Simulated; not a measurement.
# LiZr2Mo: one candidate of a structure search

The task: take a trial cell of LiZr2Mo to zero force and stress.

Program: an electronic-structure code. Level of theory: DFT PBE, scalar-relativistic, plane waves, PAW. These are calculated values, not measurements.

## (1) The structure to begin with

The structure is hexagonal, space group P6/mmm (No. 191). The conventional cell has a = 4.004 Å, b = 4.004 Å, c = 5.143 Å, α = 90.00°, β = 90.00°, γ = 120.00°. Li (site symmetry 6/mmm) is surrounded by 6 Zr at 2.31 Å and 2 Mo at 2.57 Å. Around Zr (site symmetry -6m2) lie 3 Zr at 2.31 Å and 3 Li at 2.31 Å. Mo (site symmetry 6/mmm) is surrounded by 2 Li at 2.57 Å.

Structure file:

```cif
data_structure
_symmetry_space_group_name_H-M 'P6/mmm'
_symmetry_Int_Tables_number 191
_cell_length_a 4.0037
_cell_length_b 4.0037
_cell_length_c 5.1431
_cell_angle_alpha 90.000
_cell_angle_beta 90.000
_cell_angle_gamma 120.000
_cell_volume 71.39
loop_
_atom_site_label
_atom_site_type_symbol
_atom_site_symmetry_multiplicity
_atom_site_Wyckoff_symbol
_atom_site_fract_x
_atom_site_fract_y
_atom_site_fract_z
_atom_site_occupancy
Li1 Li 1 a 0.00000 0.00000 0.00000 1
Zr1 Zr 2 c 0.33333 0.66667 0.00000 1
Mo1 Mo 1 b 0.00000 0.00000 0.50000 1
```

A structure generator made this guess: random cell by space group and Wyckoff sites (P6/mmm, No. 191). The dimensions are guesses.

## (2) A first look at the guess

File input.yaml:

```yaml
crystal:
  lattice:
    - [4.00366009, 0.0, 0.0]
    - [-2.00183005, 3.46727135, 0.0]
    - [0.0, 0.0, 5.14306494]
  atoms:
    - { symbol: Li, position: [0.0, 0.0, 0.0] }
    - { symbol: Zr, position: [0.33333333, 0.66666667, 0.0] }
    - { symbol: Zr, position: [0.66666667, 0.33333333, 0.0] }
    - { symbol: Mo, position: [0.0, 0.0, 0.5] }
basis:
  ecutwfc: 420
kpoints:
  mp_grid: { grid: [6, 6, 4] }
hamiltonian:
  xc: pbe
scf:
  occupations: { method: gaussian, width: 0.1 }
  lower_state_search: "off"
output:
  forces: true
  stress: true
  eigenvalues: true
```

Launch:

```
$ dft run input.yaml --threads 1 --pin off --max-ram 2048MiB --backend cpu --events-out ev --progress --plain --runs-dir out
```

Output, cut to the lines that bear on the results:

```text
Warning: RAYON_NUM_THREADS=1 ignored (pool sized by the plan → 1); use --threads N
[...]
Pseudopotentials: kind: paw
Pseudopotential: Li, paw, valence charge 3, recommended cutoff 420 eV (normal), Li.paw
Pseudopotential: Zr, paw, valence charge 12, recommended cutoff 420 eV (normal), Zr.paw
Pseudopotential: Mo, paw, valence charge 14, recommended cutoff 420 eV (normal), Mo.paw
Functional definition: PBE
[...]
Crystal: 4 atoms, lattice volume = 71.395 Å³
Basis set: ecut = 420 eV, 1409 PW (Γ), exchange–correlation on 54×54×72 points (8 copies of the dense FFT grid, shifted against one another)
Bands: 25, of which v1, the nominal top of the filled ones, is band 21 counted from 1 (20 counted from 0)
Symmetry: 24 space group operations
Space group: P6/mmm (ITA 191), of the structure as read, at distance tolerance 4.1e-5 Å
k-points: 21 of 144
[...]
SCF iter   1: F=—  HF=-13519.091861 eV  |F-HF|=—  |Δ(HF+E_count)|=         —  Δρ=2.39e-2  dr2=1.00e0  ethr=1.77e-3  ⟨swp⟩=4.6  Hψ=1954  notcnv=0
[...]
SCF iter   7: F=-13518.988624 eV  HF=-13518.988624 eV  |F-HF|=9.40e-9  |Δ(HF+E_count)|=   1.54e-7  Δρ=1.02e-5  dr2=7.33e-8  ethr=2.44e-10  ⟨swp⟩=3.2  Hψ=2092  notcnv=0
[...]
SCF converged after 7 iterations
Free energy (F): -13518.988624 eV
[...]
E sigma→0 (E₀):  -13518.981724 eV
Entropy (-TS):   -0.013800 eV (-3.450 meV/atom)
Fermi energy:    13.289864 eV
[...]
--- Forces (eV/Å), atoms counted from 1 ---
  atom   1  Li     0.00000000     0.00000000     0.00000000
  atom   2  Zr     0.00000000    -0.00000000     0.00000000
  atom   3  Zr    -0.00000000     0.00000000     0.00000000
  atom   4  Mo     0.00000000    -0.00000000     0.00000000
[...]
--- Stress (GPa, compression-positive) ---
       42.050038      -0.000000       0.000000
        0.000000      42.050038       0.000000
        0.000000       0.000000     -24.062700
  P = ⅓ Tr σ = 20.0125 GPa (200.125 kbar)
--- Band table (eV; the first three rows and the last of 21) ---
  k-point 0: bands = ["-47.7963", "-35.6013", "-33.6459", "-32.0228", "-21.8186", "-21.8186", "-21.7083", "-15.0276", "-15.0276", "-13.2321", "-11.8006", "-11.3569", "-11.3569", "8.9081", "11.2883", "13.0041", "13.0041", "13.0087", "13.0087", "13.0846", "13.0846", "13.1087", "13.1087", [...]
[...]
```

It took 2.2 s on 1 thread of Arm Neoverse V1, shared host; peak memory 0.35 GiB.

From the probe: pressure 20.0 GPa, largest force 0.00 eV/Å, gap on this mesh none (metal). A cheap, loose relaxation comes first.

## (3) Rough relaxation on the coarse mesh

Edit input.yaml of step 2 so:

```diff
@@ -23 +23,6 @@
   eigenvalues: true
+relax:
+  adjacent_minimum: "off"
+  f_tol: 0.04
+  max_steps: 70
+  cell: { stress_tol: 0.4 }
```

Launch:

```
$ dft run input.yaml --threads 1 --pin off --max-ram 2048MiB --backend cpu --events-out ev --progress --plain --runs-dir out
```

Output:

```text
Warning: RAYON_NUM_THREADS=1 ignored (pool sized by the plan → 1); use --threads N
Engine: dft, aarch64-unknown-linux-gnu
[... 5 set-up lines as earlier in the session ...]
  parameter kappa = 0.804
  parameter beta = 0.06672455060314922
  exchange = pbe_x(kappa = kappa, mu = beta*pi^2/3)
  correlation = pbe_c(beta = beta)
Crystal: 4 atoms, lattice volume = 71.395 Å³
Basis set: ecut = 420 eV, 1409 PW (Γ), exchange–correlation on 54×54×72 points (8 copies of the dense FFT grid, shifted against one another)
Bands: 25, of which v1, the nominal top of the filled ones, is band 21 counted from 1 (20 counted from 0)
[... 2 set-up lines as earlier in the session ...]
k-points: 21 of 144
Non-local potential: Li, projectors of the file, l = 0: 3, l = 1: 2, l = 2: 1
Non-local potential: Zr, projectors of the file, l = 0: 3, l = 1: 2, l = 2: 2, l = 3: 2
Non-local potential: Mo, projectors of the file, l = 0: 3, l = 1: 2, l = 2: 2, l = 3: 1
PAW form: soft (Blöchl's): semilocal exchange-correlation on the pseudo side does not see the compensation charge
PAW one-centre angular grid: Li, 110 points (default); XC on 64 Gauss nodes
PAW one-centre angular grid: Zr, 590 points (default); XC on 64 Gauss nodes
PAW one-centre angular grid: Mo, 590 points (default); XC on 64 Gauss nodes
Initial density: superposition of atomic densities (neutral atoms: chi_scale 0, normalization atom), corrected by the library's trained network
Initial wavefunctions: pseudopotential atomic-orbital guess
Functional: x = pbe(κ = 0.804, μ = 0.2195149727645171), c = pbe(β = 0.06672455060314922)
SCF iter   1: F=—  HF=-13519.091861 eV  |F-HF|=—  |Δ(HF+E_count)|=         —  Δρ=2.39e-2  dr2=1.00e0  ethr=1.77e-3  ⟨swp⟩=4.6  Hψ=1954  notcnv=0
preconditioner: auto → Resta (q_TF=auto, 2.487 Å⁻¹)  ε∞=38.7  [insulator: Δε(μ)=0.173 eV  Ē_g=2.771 eV  σ=0.100 eV  W_gap=0.74  n_scr=22 (ndim 8)  ℏωp=17.0 eV  f_vac=0.000  D(μ)=2.75/eV (n_scr^D=22)  ε∞_Penn≈38.7]
SCF iter   2: F=—  HF=-13519.019198 eV  |F-HF|=—  |Δ(HF+E_count)|=   7.27e-2  Δρ=1.20e-2  dr2=2.30e-1  ethr=1.77e-3  ⟨swp⟩=1.0  Hψ=693  notcnv=0
SCF iter   3: F=—  HF=-13518.990562 eV  |F-HF|=—  |Δ(HF+E_count)|=   2.86e-2  Δρ=1.99e-3  dr2=7.21e-3  ethr=5.60e-4  ⟨swp⟩=2.0  Hψ=650  notcnv=0
SCF iter   4: F=—  HF=-13518.988707 eV  |F-HF|=—  |Δ(HF+E_count)|=   1.86e-3  Δρ=4.88e-4  dr2=2.29e-4  ethr=1.76e-5  ⟨swp⟩=2.0  Hψ=675  notcnv=0
SCF iter   5: F=—  HF=-13518.988683 eV  |F-HF|=—  |Δ(HF+E_count)|=   2.44e-5  Δρ=1.53e-4  dr2=2.34e-5  ethr=5.58e-7  ⟨swp⟩=2.0  Hψ=620  notcnv=0
SCF iter   6: F=—  HF=-13518.988624 eV  |F-HF|=—  |Δ(HF+E_count)|=   5.86e-5  Δρ=5.15e-5  dr2=1.63e-6  ethr=5.71e-8  ⟨swp⟩=2.0  Hψ=634  notcnv=0
SCF iter   7: F=-13518.988624 eV  HF=-13518.988624 eV  |F-HF|=9.40e-9  |Δ(HF+E_count)|=   1.54e-7  Δρ=1.02e-5  dr2=7.33e-8  ethr=2.44e-10  ⟨swp⟩=3.2  Hψ=2097  notcnv=0
SCF 1 converged in 7 iterations: F = -13518.988624 eV  dr2 = 7.33e-8
relax step   1: F+E_penalty+E_count = -13518.98862382 eV  Δ(F+E_penalty+E_count) = +0.000e0 eV  max|allowed force component| = 1.480e-16 eV/Å  Δτ_max = 0.0000 Å  P = +20.012 GPa  Ω = 71.395 Å³  (7 SCF iters, dr2 threshold 1.00e-7 eV, accepted)
Crystal: 4 atoms, lattice volume = 74.643 Å³
Basis set: ecut = 420 eV, 1463 PW (Γ), exchange–correlation on 54×54×72 points (8 copies of the dense FFT grid, shifted against one another)
Initial density: handed on by an earlier stage of this run
Initial wavefunctions: those handed on with the density
SCF iter   1: F=—  HF=-13521.346861 eV  |F-HF|=—  |Δ(HF+E_count)|=         —  Δρ=5.28e-2  dr2=7.37e0  ethr=3.10e-3  ⟨swp⟩=6.0  Hψ=2462  notcnv=0
preconditioner: auto → Kerker (q_TF=auto, 2.469 Å⁻¹)  [metal: Δε(μ)=0.035 eV  Ē_g=2.588 eV  σ=0.100 eV  W_gap=0.19  n_scr=20 (ndim 8)  ℏωp=16.6 eV  f_vac=0.000  D(μ)=6.47/eV (n_scr^D=84)]
SCF iter   2: F=—  HF=-13521.049006 eV  |F-HF|=—  |Δ(HF+E_count)|=   2.98e-1  Δρ=2.79e-2  dr2=2.08e0  ethr=3.10e-3  ⟨swp⟩=1.0  Hψ=693  notcnv=0
SCF iter   3: F=—  HF=-13520.903872 eV  |F-HF|=—  |Δ(HF+E_count)|=   1.45e-1  Δρ=8.04e-3  dr2=1.28e-1  ethr=3.10e-3  ⟨swp⟩=1.3  Hψ=530  notcnv=0
SCF iter   4: F=—  HF=-13520.894710 eV  |F-HF|=—  |Δ(HF+E_count)|=   9.16e-3  Δρ=2.70e-3  dr2=1.20e-2  ethr=3.12e-4  ⟨swp⟩=1.0  Hψ=637  notcnv=0  defer=3
SCF iter   5: F=—  HF=-13520.894368 eV  |F-HF|=—  |Δ(HF+E_count)|=   3.42e-4  Δρ=4.25e-4  dr2=2.31e-4  ethr=2.93e-5  ⟨swp⟩=1.3  Hψ=540  notcnv=0  defer=3
SCF iter   6: F=—  HF=-13520.894337 eV  |F-HF|=—  |Δ(HF+E_count)|=   3.11e-5  Δρ=7.28e-5  dr2=2.63e-6  ethr=5.65e-7  ⟨swp⟩=2.1  Hψ=835  notcnv=0  defer=2
SCF iter   7: F=—  HF=-13520.894336 eV  |F-HF|=—  |Δ(HF+E_count)|=   9.35e-7  Δρ=2.57e-5  dr2=5.46e-7  ethr=9.76e-10  ⟨swp⟩=6.2  Hψ=2356  notcnv=0
SCF iter   8: F=-13520.894336 eV  HF=-13520.894336 eV  |F-HF|=5.00e-8  |Δ(HF+E_count)|=   2.76e-8  Δρ=5.30e-6  dr2=6.07e-8  ethr=9.76e-10  ⟨swp⟩=4.0  Hψ=1705  notcnv=0
SCF 2 converged in 8 iterations: F = -13520.894336 eV  dr2 = 6.07e-8
relax step   2: F+E_penalty+E_count = -13520.89433578 eV  Δ(F+E_penalty+E_count) = -1.906e0 eV  max|allowed force component| = 1.943e-16 eV/Å  Δτ_max = 0.0000 Å  P = +10.970 GPa  Ω = 74.643 Å³  energy of the carried Pulay correction = -1.482e-3 eV  (8 SCF iters, dr2 threshold 4.00e-7 eV, accepted)
Crystal: 4 atoms, lattice volume = 76.025 Å³
Basis set: ecut = 420 eV, 1485 PW (Γ), exchange–correlation on 54×54×72 points (8 copies of the dense FFT grid, shifted against one another)
SCF iter   1: F=—  HF=-13522.152714 eV  |F-HF|=—  |Δ(HF+E_count)|=         —  Δρ=3.02e-2  dr2=2.35e0  ethr=3.10e-3  ⟨swp⟩=6.6  Hψ=2542  notcnv=0
preconditioner: auto → Kerker (q_TF=auto, 2.461 Å⁻¹)  [metal: Δε(μ)=0.021 eV  Ē_g=2.576 eV  σ=0.100 eV  W_gap=0.12  n_scr=20 (ndim 8)  ℏωp=16.5 eV  f_vac=0.000  D(μ)=5.19/eV (n_scr^D=58)]
SCF iter   2: F=—  HF=-13522.036490 eV  |F-HF|=—  |Δ(HF+E_count)|=   1.16e-1  Δρ=1.58e-2  dr2=6.64e-1  ethr=3.10e-3  ⟨swp⟩=1.0  Hψ=693  notcnv=0
SCF iter   3: F=—  HF=-13521.983998 eV  |F-HF|=—  |Δ(HF+E_count)|=   5.25e-2  Δρ=2.79e-3  dr2=1.32e-2  ethr=1.62e-3  ⟨swp⟩=1.2  Hψ=526  notcnv=0
SCF iter   4: F=—  HF=-13521.982879 eV  |F-HF|=—  |Δ(HF+E_count)|=   1.12e-3  Δρ=7.26e-4  dr2=6.58e-4  ethr=3.22e-5  ⟨swp⟩=1.0  Hψ=529  notcnv=0  defer=1
SCF iter   5: F=—  HF=-13521.982937 eV  |F-HF|=—  |Δ(HF+E_count)|=   5.80e-5  Δρ=1.77e-4  dr2=3.41e-5  ethr=1.61e-6  ⟨swp⟩=2.1  Hψ=637  notcnv=0  defer=1
SCF iter   6: F=—  HF=-13521.982894 eV  |F-HF|=—  |Δ(HF+E_count)|=   4.26e-5  Δρ=3.53e-5  dr2=1.19e-6  ethr=8.32e-8  ⟨swp⟩=2.0  Hψ=748  notcnv=0  defer=5
SCF iter   7: F=-13521.982894 eV  HF=-13521.982894 eV  |F-HF|=9.38e-8  |Δ(HF+E_count)|=   1.47e-7  Δρ=8.76e-6  dr2=1.33e-7  ethr=9.76e-10  ⟨swp⟩=6.4  Hψ=2378  notcnv=0
SCF 3 converged in 7 iterations: F = -13521.982894 eV  dr2 = 1.33e-7
relax step   3: F+E_penalty+E_count = -13521.98289417 eV  Δ(F+E_penalty+E_count) = -1.089e0 eV  max|allowed force component| = 1.110e-16 eV/Å  Δτ_max = 0.0000 Å  P = +6.466 GPa  Ω = 76.025 Å³  energy of the carried Pulay correction = -2.358e-3 eV  (7 SCF iters, dr2 threshold 4.00e-7 eV, accepted)
[... 11 lines left out ...]
relax step   4: F+E_penalty+E_count = -13522.59095191 eV  Δ(F+E_penalty+E_count) = -6.081e-1 eV  max|allowed force component| = 1.480e-16 eV/Å  Δτ_max = 0.0000 Å  P = +4.120 GPa  Ω = 76.474 Å³  energy of the carried Pulay correction = -2.950e-3 eV  (7 SCF iters, dr2 threshold 4.00e-7 eV, accepted)
[... 11 lines left out ...]
relax step   5: F+E_penalty+E_count = -13522.80212191 eV  Δ(F+E_penalty+E_count) = -2.112e-1 eV  max|allowed force component| = 6.939e-17 eV/Å  Δτ_max = 0.0000 Å  P = +1.299 GPa  Ω = 78.314 Å³  energy of the carried Pulay correction = -3.863e-3 eV  (7 SCF iters, dr2 threshold 4.00e-7 eV, accepted)
[... 12 lines left out ...]
relax step   6: F+E_penalty+E_count = -13522.80907746 eV  Δ(F+E_penalty+E_count) = -6.956e-3 eV  max|allowed force component| = 1.619e-16 eV/Å  Δτ_max = 0.0000 Å  P = -0.123 GPa  Ω = 79.677 Å³  energy of the carried Pulay correction = -4.276e-3 eV  (7 SCF iters, dr2 threshold 4.00e-7 eV, accepted)
[... 10 lines left out ...]
relax step   7: F+E_penalty+E_count = -13522.80950252 eV  Δ(F+E_penalty+E_count) = -4.251e-4 eV  max|allowed force component| = 3.238e-17 eV/Å  Δτ_max = 0.0000 Å  P = +0.016 GPa  Ω = 79.511 Å³  energy of the carried Pulay correction = -4.254e-3 eV  (6 SCF iters, dr2 threshold 4.00e-7 eV, accepted)
[... 12 lines left out ...]
relax step   8: F+E_penalty+E_count = -13522.82703457 eV  Δ(F+E_penalty+E_count) = -1.753e-2 eV  max|allowed force component| = 1.388e-16 eV/Å  Δτ_max = 0.0000 Å  P = +0.330 GPa  Ω = 79.511 Å³  stress off target by 4.91e-1 GPa  SCF on the basis re-selected at this cell (its energy is not comparable with the rows above)  (7 SCF iters)
[... 13 lines left out ...]
relax step   9: F+E_penalty+E_count = -13522.82767261 eV  Δ(F+E_penalty+E_count) = -6.380e-4 eV  max|allowed force component| = 8.327e-17 eV/Å  Δτ_max = 0.0000 Å  P = +0.042 GPa  Ω = 79.815 Å³  energy of the carried Pulay correction = -4.537e-5 eV  (6 SCF iters, dr2 threshold 4.00e-7 eV, accepted)
iter 1 solved again at ethr=1.14e-7 eV; its pass at ethr=3.10e-3 eV (dr2=4.69e-5 eV) is discarded
SCF iter   1: F=—  HF=-13522.827709 eV  |F-HF|=—  |Δ(HF+E_count)|=         —  Δρ=4.13e-5  dr2=6.20e-8  ethr=1.14e-7  ⟨swp⟩=3.2  Hψ=3436  notcnv=0
preconditioner: auto → Kerker (q_TF=auto, 2.442 Å⁻¹)  [metal: Δε(μ)=0.045 eV  Ē_g=2.436 eV  σ=0.100 eV  W_gap=0.24  n_scr=20 (ndim 8)  ℏωp=16.1 eV  f_vac=0.000  D(μ)=8.87/eV (n_scr^D=130)]
SCF iter   2: F=—  HF=-13522.827728 eV  |F-HF|=—  |Δ(HF+E_count)|=   1.86e-5  Δρ=2.12e-5  dr2=1.70e-8  ethr=1.51e-10  ⟨swp⟩=2.6  Hψ=978  notcnv=0
SCF iter   3: F=—  HF=-13522.827729 eV  |F-HF|=—  |Δ(HF+E_count)|=   1.16e-6  Δρ=8.20e-6  dr2=2.99e-9  ethr=4.14e-11  ⟨swp⟩=1.0  Hψ=525  notcnv=0
iter 4 did not close the SCF: its close was put off for the readings that it lacked (scf_convergence_deferred on its scf_iter line)
SCF iter   4: F=-13522.827729 eV  HF=-13522.827729 eV  |F-HF|=1.60e-10  |Δ(HF+E_count)|=   2.05e-7  Δρ=6.55e-7  dr2=5.88e-10  ethr=7.30e-12  ⟨swp⟩=1.0  Hψ=525  notcnv=0
iter 5 did not close the SCF: its close was put off for the readings that it lacked (scf_convergence_deferred on its scf_iter line)
SCF iter   5: F=-13522.827729 eV  HF=-13522.827729 eV  |F-HF|=1.82e-11  |Δ(HF+E_count)|=  1.06e-10  Δρ=3.86e-7  dr2=1.65e-10  ethr=1.43e-12  ⟨swp⟩=1.0  Hψ=525  notcnv=0
SCF iter   6: F=-13522.827729 eV  HF=-13522.827729 eV  |F-HF|=3.64e-12  |Δ(HF+E_count)|=  6.18e-11  Δρ=5.61e-8  dr2=3.59e-12  ethr=1.00e-12  ⟨swp⟩=2.0  Hψ=1363  notcnv=0
SCF 10 converged in 6 iterations: F = -13522.827729 eV  dr2 = 3.59e-12
relax step  10: F+E_penalty+E_count = -13522.82772929 eV  Δ(F+E_penalty+E_count) = -5.669e-5 eV  max|allowed force component| = 9.252e-17 eV/Å  Δτ_max = 0.0000 Å  P = +0.041 GPa  Ω = 79.815 Å³  stress off target by 6.61e-2 GPa  SCF on the basis re-selected at this cell (its energy is not comparable with the rows above)  (6 SCF iters)
basis re-selected at this cell: Δ(F+E_penalty+E_count) = -5.669e-5 eV, ΔP = -0.001 GPa vs the last step (what re-selecting the basis moved, of the pressure what is left beyond the Pulay correction that the steps carried, after the strain that the cell walked since its last selection, with what the two solves' SCF thresholds leave and, on support functions, any second-order correction that the steps lacked; it is no measure of the basis error at this ecutwfc). This SCF's stress stands 6.61e-2 GPa from its target on what of the cell is left free (relax.cell.stress_tol is 4.00e-1 GPa) and its largest allowed force component is 9.25e-17 eV/Å (relax.f_tol is 4.00e-2 eV/Å): within both
SCF converged after 6 iterations
Free energy (F): -13522.827729 eV
Harris-Foulkes:  -13522.827729 eV  (|F-HF|=3.64e-12)
Internal energy: -13522.783366 eV  (E = F + TS)
E sigma→0 (E₀):  -13522.805548 eV
Entropy (-TS):   -0.044363 eV (-11.091 meV/atom)
Fermi energy:    11.988734 eV
--- Per-component energies (eV) ---
  E_band       = -463.906310
  E_kinetic    = 1129.878378
  E_local      = -2729.462957  (includes V_loc(G=0)·N_el)
  E_nonlocal   = 276.676618
  E_hartree    = 899.641583
  E_xc         = -514.637084
  E_vxc        = -620.890453  (∫ρ·V_xc dr)
  E_paw        = -9132.126664  (= ΣΔE_a)
  E_vpaw       = -319.391223  (= ΣTr[D̂ρ^β])
  E_aug_tail   = 0.000127  (compensation charges beyond the density's cutoff)
  E_ewald      = -3452.753368
  E_smearing   = -0.044363  (= −TS)
  E_closure    = -0.000000  (closes the sum)
  Σ components = -13522.827729   (vs F -13522.827729, Δ=0.00e0)
--- Forces (eV/Å), atoms counted from 1 ---
  atom   1  Li     0.00000000    -0.00000000     0.00000000
  atom   2  Zr    -0.00000000    -0.00000000     0.00000000
  atom   3  Zr     0.00000000     0.00000000     0.00000000
  atom   4  Mo     0.00000000    -0.00000000     0.00000000
  max |Σ_I F_I| component: 1.85e-17 eV/Å
--- Stress (GPa, compression-positive) ---
        0.066060      -0.000000       0.000000
        0.000000       0.066060       0.000000
        0.000000       0.000000      -0.007791
  P = ⅓ Tr σ = 0.0414 GPa (0.414 kbar)
--- Band table (eV; the first three rows and the last of 21) ---
  k-point 0: bands = ["-48.7000", "-36.7499", "-36.3031", "-32.7454", "-22.8093", "-22.8093", "-22.7142", "-15.3470", "-15.3470", "-14.7048", "-14.3157", "-14.0290", "-14.0290", "7.2047", "10.0903", "11.1577", "11.1577", "11.4164", "11.4164", "11.5173", "11.5173", "12.5011", "12.5011", "13.3588", "13.6824"]
  k-point 1: bands = ["-48.6986", "-36.7494", "-36.3026", "-32.7635", "-22.8085", "-22.8085", "-22.6729", "-15.3452", "-15.3452", "-14.7245", "-14.3273", "-14.0292", "-14.0292", "7.8105", "10.1084", "10.1084", "10.2095", "10.6977", "10.6977", "12.1896", "12.8860", "12.8860", "13.3942", "13.3942", "13.8244"]
  k-point 2: bands = ["-48.6972", "-36.7489", "-36.3021", "-32.7816", "-22.8078", "-22.8078", "-22.6317", "-15.3433", "-15.3433", "-14.7442", "-14.3388", "-14.0295", "-14.0295", "9.1175", "9.6016", "9.6844", "9.6844", "10.2578", "10.2578", "11.2462", "13.5927", "13.5927", "14.0786", "14.2238", "14.2238"]
  k-point 20: bands = ["-48.6971", "-36.5288", "-36.5288", "-32.7852", "-22.8102", "-22.8102", "-22.6328", "-15.5206", "-14.6928", "-14.6928", "-14.5418", "-14.5418", "-13.8032", "9.3336", "9.9268", "9.9987", "9.9987", "11.2056", "11.2056", "11.5214", "12.1365", "12.1365", "12.1553", "12.1553", "15.0795"]
--- Relaxed structure (8 steps of the walk, 8 accepted, 2 SCFs on fresh bases) ---
  F+E_penalty+E_count = -13522.82772929 eV   max|allowed force component| = 9.252e-17 eV/Å   (the final SCF, on the basis selected at the relaxed cell)
  cell:  # Å, volume = 79.8146 Å³
    - [4.687348508755816, 3.3797097864580815e-9, 0.0]
    - [-2.343674257304823, 4.059362883283787, 0.0]
    - [0.0, 0.0, 4.1946621728599105]
  atoms:
    - { symbol: Li, position: [1.6896334170816693e-34, -7.521851846035117e-35, 0.0] }
    - { symbol: Zr, position: [0.33333333333333326, 0.6666666666666666, 0.0] }
    - { symbol: Zr, position: [0.6666666666666666, 0.3333333333333333, 0.0] }
    - { symbol: Mo, position: [-3.495033137709972e-35, 2.094546433500457e-34, 0.49999999999999994] }
```

Run time: 26 s. Hardware: 1 thread of Arm Neoverse V1, shared host; peak memory 0.38 GiB.

Relaxation path:

| step | E - E(step 1) (eV/cell) | largest force component (eV/Å) | pressure (GPa) | volume (Å³) |
| --- | --- | --- | --- | --- |
| 1 | 0.0000 | 0.0000 | 20.01 | 71.39 |
| 2 | -1.9057 | 0.0000 | 10.97 | 74.64 |
| 3 | -2.9943 | 0.0000 | 6.47 | 76.03 |
| 4 | -3.6023 | 0.0000 | 4.12 | 76.47 |
| 5 | -3.8135 | 0.0000 | 1.30 | 78.31 |
| 6 | -3.8205 | 0.0000 | -0.12 | 79.68 |
| 7 | -3.8209 | 0.0000 | 0.02 | 79.51 |
| 8 | -3.8384 | 0.0000 | 0.33 | 79.51 |
| 9 | -3.8390 | 0.0000 | 0.04 | 79.81 |
| 10 | -3.8391 | 0.0000 | 0.04 | 79.81 |

Step 1 is the start. Steps 8, 10 each repeat the geometry before them on a plane-wave basis chosen anew, so the energy can jump there without any move.

|  | before | after | change |
| --- | --- | --- | --- |
| a (Å) | 4.004 | 4.687 | +17.1 % |
| b (Å) | 4.004 | 4.687 | +17.1 % |
| c (Å) | 5.143 | 4.195 | -18.4 % |
| volume (Å³/atom) | 17.85 | 19.95 | +11.8 % |
| shortest distance (Å) | 2.312 | 2.097 | -9.3 % |
| space group (0.01 Å) | P6/mmm | P6/mmm | same |

Forces and stress were held to the start's 24 operations: a distortion of lower symmetry was not tested.

(Part 1 of 2 ends here.)
